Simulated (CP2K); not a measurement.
# AM1 run of CH7FO2Si2 (SMILES C[SiH](O)[SiH](O)F), part 2 of 2

CP2K 2026.2. Earlier steps stand in the parts before.

### 3 The doublet anion

molecule.inp

```
&GLOBAL
  PROJECT_NAME molecule
  RUN_TYPE ENERGY_FORCE
  PRINT_LEVEL MEDIUM
&END GLOBAL
&FORCE_EVAL
  METHOD QUICKSTEP
  &DFT
    CHARGE -1
    MULTIPLICITY 2
    LSD T
    &QS
      METHOD AM1
      EPS_DEFAULT 1.0E-10
      &SE
        &COULOMB
          CUTOFF [angstrom] 50
          RC_RANGE [angstrom] 0
        &END COULOMB
        &EXCHANGE
          CUTOFF [angstrom] 50
          RC_RANGE [angstrom] 0
        &END EXCHANGE
      &END SE
    &END QS
    &POISSON
      PERIODIC NONE
      POISSON_SOLVER ANALYTIC
    &END POISSON
    &SCF
      SCF_GUESS ATOMIC
      EPS_SCF 1.0E-07
      MAX_SCF 150
      &DIAGONALIZATION
        ALGORITHM STANDARD
      &END DIAGONALIZATION
      &MIXING
        METHOD DIRECT_P_MIXING
        ALPHA 0.4
      &END MIXING
    &END SCF
    &PRINT
      &MOMENTS
        PERIODIC F
        REFERENCE COM
        MAX_MOMENT 1
      &END MOMENTS
      &MO ON
        ENERGIES T
        OCCUPATION_NUMBERS T
        NDIGITS 6
        &EACH
          QS_SCF 0
        &END EACH
        ADD_LAST NUMERIC
      &END MO
      &HIRSHFELD OFF
      &END HIRSHFELD
    &END PRINT
  &END DFT
  &SUBSYS
    &CELL
      ABC [angstrom] 20.6 21 19.7
      PERIODIC NONE
    &END CELL
    &COORD
      SCALED T
      C    0.47074029   0.41364762   0.55758629
      Si   0.51245388   0.48689048   0.52997208
      O    0.57280825   0.47625714   0.47543909
      Si   0.43373544   0.55746667   0.48358122
      O    0.46757524   0.61952381   0.44786041
      F    0.39409466   0.51907143   0.42551523
      H    0.43214320   0.42334762   0.59513959
      H    0.50569660   0.38047619   0.57864721
      H    0.45043932   0.38713810   0.51288579
      H    0.54402184   0.51927619   0.58800254
      H    0.61081796   0.45429048   0.49183503
      H    0.38918204   0.57681429   0.53746447
      H    0.48943447   0.61081429   0.40486041
    &END COORD
  &END SUBSYS
  &PRINT
    &FORCES ON
    &END FORCES
  &END PRINT
&END FORCE_EVAL
```

Launch:

```sh
$ OMP_NUM_THREADS=1 cp2k.psmp molecule.inp > molecule.out
```

Standard output:

```text
CP2K| version string:                                       CP2K version 2026.2
 CP2K| Input file name                                              molecule.inp

 GLOBAL| Basis set file name                                           BASIS_SET
 GLOBAL| Potential file name                                           POTENTIAL
 GLOBAL| Coordinate file name                                      __STD_INPUT__
 GLOBAL| Method name                                                        CP2K
 GLOBAL| Project name                                                   molecule
 GLOBAL| Run type                                                   ENERGY_FORCE
 GLOBAL| FFT library                                                       FFTW3
 GLOBAL| Diagonalization library                                       ScaLAPACK
 GLOBAL| Global print level                                               MEDIUM
 GLOBAL| Total number of message passing processes                             1
 GLOBAL| Number of threads for this process                                    1
 GLOBAL| CPU model name                                 Intel(R) Xeon(R) 6975P-C

 CELL| Volume [angstrom^3]:                                          8522.220000
 CELL| Vector a [angstrom]:      20.600     0.000     0.000   |a| =    20.600000
 CELL| Vector b [angstrom]:       0.000    21.000     0.000   |b| =    21.000000
 CELL| Vector c [angstrom]:       0.000     0.000    19.700   |c| =    19.700000
 CELL| Angle (b,c), alpha [degree]:                                    90.000000
 CELL| Angle (a,c), beta  [degree]:                                    90.000000
 CELL| Angle (a,b), gamma [degree]:                                    90.000000
 CELL| Numerically orthorhombic:                                             YES
 CELL| Periodicity                                                          NONE

 GENERATE|  Preliminary Number of Bonds generated:                             0
 GENERATE|  Achieved consistency in connectivity generation.

                                   2008 - 2015

 SEMIEMPIRICAL|                             Coulomb Integral cutoff/taper values
 SEMIEMPIRICAL| Cutoff [a.u.]                                             94.486
 SEMIEMPIRICAL| Taper  [a.u.]                                             94.486
 SEMIEMPIRICAL| Range  [a.u.]                                              0.000

 SEMIEMPIRICAL|                            Exchange Integral cutoff/taper values
 SEMIEMPIRICAL| Cutoff [a.u.]                                             94.486
 SEMIEMPIRICAL| Taper  [a.u.]                                             94.486
 SEMIEMPIRICAL| Range  [a.u.]                                              0.000

 ATOMIC KIND INFORMATION

  1. Atomic kind: C                                     Number of atoms:       1

     Orbital Basis Set                                             Carbon_STO-6G

       Number of orbital shell sets:                                           2
       Number of orbital shells:                                               2
       Number of primitive Cartesian functions:                               12
       Number of Cartesian basis functions:                                    4
       Number of spherical basis functions:                                    4
       Norm type:                                                              2

     AE Potential information for                                         Carbon
       Gaussian exponent of the core charge distribution:               3.373250
       Electronic configuration (s p d ...):                       2   2   0   0

  2. Atomic kind: Si                                    Number of atoms:       2

     Orbital Basis Set                                            Silicon_STO-6G

       Number of orbital shell sets:                                           2
       Number of orbital shells:                                               2
       Number of primitive Cartesian functions:                               12
       Number of Cartesian basis functions:                                    4
       Number of spherical basis functions:                                    4
       Norm type:                                                              2

     AE Potential information for                                        Silicon
       Gaussian exponent of the core charge distribution:               1.623245
       Electronic configuration (s p d ...):                       2   2   0   0

  3. Atomic kind: O                                     Number of atoms:       2

     Orbital Basis Set                                             Oxygen_STO-6G

       Number of orbital shell sets:                                           2
       Number of orbital shells:                                               2
       Number of primitive Cartesian functions:                               12
       Number of Cartesian basis functions:                                    4
       Number of spherical basis functions:                                    4
       Norm type:                                                              2

     AE Potential information for                                         Oxygen
       Gaussian exponent of the core charge distribution:               3.753049
       Electronic configuration (s p d ...):                       2   4   0   0

  4. Atomic kind: F                                     Number of atoms:       1

     Orbital Basis Set                                           Fluorine_STO-6G

[... 99 lines left out ...]
  Step     Update method      Time    Convergence         Total energy    Change
[... 34 lines left out ...]
  *** SCF run converged in    32 steps ***

  Core-core repulsion energy [eV]:                           3036.48816623789799
  Core Hamiltonian energy [eV]:                             -2548.57099481537352
  Two-electron integral energy [eV]:                        -4020.44471363982302
  Electronic energy [eV]:                                   -4558.79335163528594

  Total energy [eV]:                                        -1522.30518539738750

  Atomic reference energy [eV]:                              1511.69493844277645
  Heat of formation [kcal/mol]:                              -244.67812679087157

 MO| ALPHA EIGENVALUES AND OCCUPATION NUMBERS
 MO|
 MO|  Index      Eigenvalue [a.u.]        Eigenvalue [eV]             Occupation
 MO|      1              -1.554359             -42.296259               1.000000
 MO|      2              -1.147686             -31.230134               1.000000
 MO|      3              -1.133689             -30.849245               1.000000
[... 16 lines of this table left out ...]
 MO|     20              -0.061000              -1.659892               1.000000
 MO| Sum:                                                              20.000000
 MO| E(Fermi):           -0.061000 a.u.         -1.659892 eV

 MO| BETA EIGENVALUES AND OCCUPATION NUMBERS
 MO|
 MO|  Index      Eigenvalue [a.u.]        Eigenvalue [eV]             Occupation
 MO|      1              -1.551683             -42.223435               1.000000
 MO|      2              -1.146684             -31.202855               1.000000
 MO|      3              -1.134774             -30.878765               1.000000
[... 15 lines of this table left out ...]
 MO|     19              -0.106949              -2.910228               1.000000
 MO| Sum:                                                              19.000000
 MO| E(Fermi):           -0.106949 a.u.         -2.910228 eV

 POPULATION ANALYSIS

 # Atom  Element  Kind  Atomic population (alpha,beta)   Net charge  Spin moment
      1     C        1           2.222914     2.245141    -0.468055    -0.022227
      2     Si       2           2.012230     1.619302     0.368468     0.392928
      4     Si       2           1.891141     1.241506     0.867352     0.649635
[... 9 lines of this table left out ...]
     13     H        5           0.393710     0.393119     0.213171     0.000591
 # Total charge and spin        20.000000    19.000000    -1.000000

 SE_DIPOLE| Dipole type                                             non-periodic
 SE_DIPOLE| Moment [a.u.]          -0.08468515       0.44156686       0.22325429
 SE_DIPOLE| Moment [Debye]         -0.21524816       1.12235089       0.56745575
 SE_DIPOLE| Derivative [a.u.]       0.00000000       0.00000000       0.00000000

 ENERGY| Total FORCE_EVAL ( QS ) energy [hartree]            -55.943688620254022

 FORCES| Atomic forces [hartree/bohr]
 FORCES|   Atom     x               y               z               |f|
 FORCES|      1 -4.57019362E-04  3.59845638E-03 -1.55093870E-02   1.59279265E-02
 FORCES|      2 -4.51460974E-02  3.23613824E-03  6.91063972E-02   8.26095444E-02
 FORCES|      3  7.87884686E-02 -1.85847197E-02 -6.59393172E-02   1.04407893E-01
[... 10 lines of this table left out ...]
 FORCES| Sum    -1.11022302E-16  2.24820162E-15 -1.76247905E-15
 FORCES| Total atomic force                                       2.85885797E-15

 MEMORY| Estimated peak process memory [MiB]                                 188

 -------------------------------------------------------------------------------
 ----                             MULTIGRID INFO                            ----
 -------------------------------------------------------------------------------
 total grid count     :          2970              cutoff [a.u.]            1.00

 -------------------------------------------------------------------------------
 -                                                                             -
 -                                T I M I N G                                  -
 -                                                                             -
 -------------------------------------------------------------------------------
 SUBROUTINE                       CALLS  ASD         SELF TIME        TOTAL TIME
                                MAXIMUM       AVERAGE  MAXIMUM  AVERAGE  MAXIMUM
 CP2K                                 1  1.0    0.005    0.005    0.136    0.136
 qs_forces                            1  2.0    0.000    0.000    0.124    0.124
 qs_energies                          1  3.0    0.000    0.000    0.119    0.119
 scf_env_do_scf                       1  4.0    0.000    0.000    0.116    0.116
 scf_env_do_scf_inner_loop           32  5.0    0.002    0.002    0.116    0.116
 qs_scf_new_mos                      32  6.0    0.001    0.001    0.084    0.084
 calculate_dm_sparse                 64  7.0    0.000    0.000    0.040    0.040
 cp_dbcsr_plus_fm_fm_t               64  8.0    0.001    0.001    0.039    0.039
 dbcsr_multiply_generic              64  9.0    0.002    0.002    0.031    0.031
 rebuild_ks_matrix                   33  6.9    0.000    0.000    0.028    0.028
 build_se_fock_matrix                33  7.9    0.000    0.000    0.028    0.028
 qs_ks_update_qs_env                 32  6.0    0.000    0.000    0.026    0.026
 build_fock_matrix_coulomb           33  8.9    0.008    0.008    0.020    0.020
 eigensolver_simple                  64  7.0    0.002    0.002    0.018    0.018
 cp_fm_syevd                         64  8.0    0.000    0.000    0.016    0.016
 -------------------------------------------------------------------------------

 -------------------------------------------------------------------------------
```

Wall time 1.1 s (1 thread of Intel Xeon 6975P-C (Granite Rapids), shared host); peak memory 0.19 GiB.

### 4 Results

This closing draws on all 2 parts.

At AM1:

```
                                                    quantity            value
                             singlet CH7FO2Si2: total energy     -55.89372 Eh
                            singlet CH7FO2Si2: dipole moment           1.03 D
                              singlet CH7FO2Si2: HOMO energy         -9.43 eV
singlet CH7FO2Si2: heat of formation at this unrelaxed shape  -213.3 kcal/mol
                 singlet CH7FO2Si2: largest force on an atom       4.695 eV/Å
                                 doublet anion: total energy     -55.94369 Eh
           doublet anion: HOMO energy (highest over α and β)         -1.66 eV
    doublet anion: heat of formation at this unrelaxed shape  -244.7 kcal/mol
                     doublet anion: largest force on an atom       6.190 eV/Å
           vertical electron affinity (to the doublet anion)         1.360 eV
```

**Reading.** At fixed nuclei the extra electron is bound by 1.36 eV (31 kcal/mol). The largest force (singlet CH7FO2Si2) is 4.70 eV/Å: the shape isn't a stationary point for this species at this level. A minimal valence basis can't be trusted even for the sign of an electron affinity.
